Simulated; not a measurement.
This session for an atomisation energy of CH₈GeOSi, SMILES [CH3][GeH2][SiH2]O with the program through its Python package holds a mistake.

Run as a notebook:

```python
from collections import Counter

import dft as az
from ase import Atoms
```

```python
BASIS_SET = "def2-TZVP"
FUNCTIONAL = "CAM-B3LYP"
MESH = (2, 2, 2)
```

```python
def total_energy(molecule, charge=0, unpaired=0):
    calc = (
        molecule.calculation()
        .basis(gaussian=BASIS_SET)
        .functional(FUNCTIONAL)
        .kpoints(*MESH)
    )
    if charge:
        calc = calc.charge(charge)
    if unpaired:
        calc = calc.spin("collinear", total=unpaired)
    return calc.run().report["free_energy_ev"]
```

```python
atoms = Atoms(["C", "Ge", "Si", "O", "H", "H", "H", "H", "H", "H", "H", "H"], positions=[
    (-1.3886, 0.9343, 0.7325),
    (-0.4097, -0.6702, 0.6544),
    (1.5045, -0.2945, -0.5564),
    (1.2144, 0.2453, -2.129),
    (-1.6849, 1.2916, -0.3295),
    (-2.3722, 0.823, 1.2908),
    (-0.8116, 1.7719, 1.2219),
    (-1.2014, -1.7534, -0.0509),
    (-0.0465, -1.097, 2.1383),
    (2.3373, 0.7386, 0.1573),
    (2.3019, -1.5433, -0.5989),
    (0.6337, -0.5014, -2.4966),
])
ch8geosi = az.Crystal.molecule_from_ase(atoms)

# Hund ground states
unpaired = {"C": 2, "Ge": 2, "Si": 2, "O": 2, "H": 1}
counts = Counter(site.symbol for site in ch8geosi.cartesian_sites)
atom_energy = {s: total_energy(az.Crystal.molecule().atom(s, (0, 0, 0)), 0, unpaired[s]) for s in counts}
whole = total_energy(ch8geosi, 0, 0)
for s, e in atom_energy.items():
    print(f"{s:2s} x{counts[s]}  {e:14.5f} eV")
print(f"CH8GeOSi: {whole:.5f} eV")
split = sum(counts[s] * e for s, e in atom_energy.items()) - whole
print(f"atomisation energy (no zero-point term): {96.485332 * split:.1f} kJ/mol, {split / sum(counts.values()):.3f} eV an atom")
```

    Traceback (most recent call last):
      File "<cell 4>", line 20, in <module>
        atom_energy = {s: total_energy(az.Crystal.molecule().atom(s, (0, 0, 0)), 0, unpaired[s]) for s in counts}
                          ~~~~~~~~~~~~^^^^^^^^^^^^^^^^^^^^^^^^^^^^^^^^^^^^^^^^^^^^^^^^^^^^^^^^^^
      File "<cell 3>", line 12, in total_energy
        return calc.run().report["free_energy_ev"]
               ~~~~~~~~^^
      ...
    dft.RefusalError: invalid value for `basis.gaussian`: such a run doesn't read kpoints; remove what it names

What is wrong, and how is it mended?

The fault: a molecule in a Gaussian basis takes no k-points. The correction:

```diff
--- before
+++ after
@@
 FUNCTIONAL = "CAM-B3LYP"
-MESH = (2, 2, 2)
 
@@
         .functional(FUNCTIONAL)
-        .kpoints(*MESH)
     )
```

The cells in order, each with its output:

(earlier cells as before)

```python
BASIS_SET = "def2-TZVP"
FUNCTIONAL = "CAM-B3LYP"
```

```python
def total_energy(molecule, charge=0, unpaired=0):
    calc = (
        molecule.calculation()
        .basis(gaussian=BASIS_SET)
        .functional(FUNCTIONAL)
    )
    if charge:
        calc = calc.charge(charge)
    if unpaired:
        calc = calc.spin("collinear", total=unpaired)
    return calc.run().report["free_energy_ev"]
```

```python
atoms = Atoms(["C", "Ge", "Si", "O", "H", "H", "H", "H", "H", "H", "H", "H"], positions=[
    (-1.3886, 0.9343, 0.7325),
    (-0.4097, -0.6702, 0.6544),
    (1.5045, -0.2945, -0.5564),
    (1.2144, 0.2453, -2.129),
    (-1.6849, 1.2916, -0.3295),
    (-2.3722, 0.823, 1.2908),
    (-0.8116, 1.7719, 1.2219),
    (-1.2014, -1.7534, -0.0509),
    (-0.0465, -1.097, 2.1383),
    (2.3373, 0.7386, 0.1573),
    (2.3019, -1.5433, -0.5989),
    (0.6337, -0.5014, -2.4966),
])
ch8geosi = az.Crystal.molecule_from_ase(atoms)

# Hund ground states
unpaired = {"C": 2, "Ge": 2, "Si": 2, "O": 2, "H": 1}
counts = Counter(site.symbol for site in ch8geosi.cartesian_sites)
atom_energy = {s: total_energy(az.Crystal.molecule().atom(s, (0, 0, 0)), 0, unpaired[s]) for s in counts}
whole = total_energy(ch8geosi, 0, 0)
for s, e in atom_energy.items():
    print(f"{s:2s} x{counts[s]}  {e:14.5f} eV")
print(f"CH8GeOSi: {whole:.5f} eV")
split = sum(counts[s] * e for s, e in atom_energy.items()) - whole
print(f"atomisation energy (no zero-point term): {96.485332 * split:.1f} kJ/mol, {split / sum(counts.values()):.3f} eV an atom")
```

    C  x1     -1029.59771 eV
    Ge x1    -56519.08593 eV
    Si x1     -7874.34568 eV
    O  x1     -2042.84733 eV
    H  x8       -13.57334 eV
    CH8GeOSi: -67614.87426 eV
    atomisation energy (no zero-point term): 3899.1 kJ/mol, 3.368 eV an atom

What to keep in mind:
- Total energies depend on the basis set; only differences at equal settings carry meaning.
- The geometry is a force-field or estimated start, not a minimum of this method, and the basis set is short of its limit. All parts are taken at fixed geometry, without zero-point energy.
- Wall time of the script: 9.2 s on 1 thread of Arm Neoverse V2, with other jobs on the host, peak memory 0.56 GiB.

(Lines on the test bed's own set-up are left out of the output.)
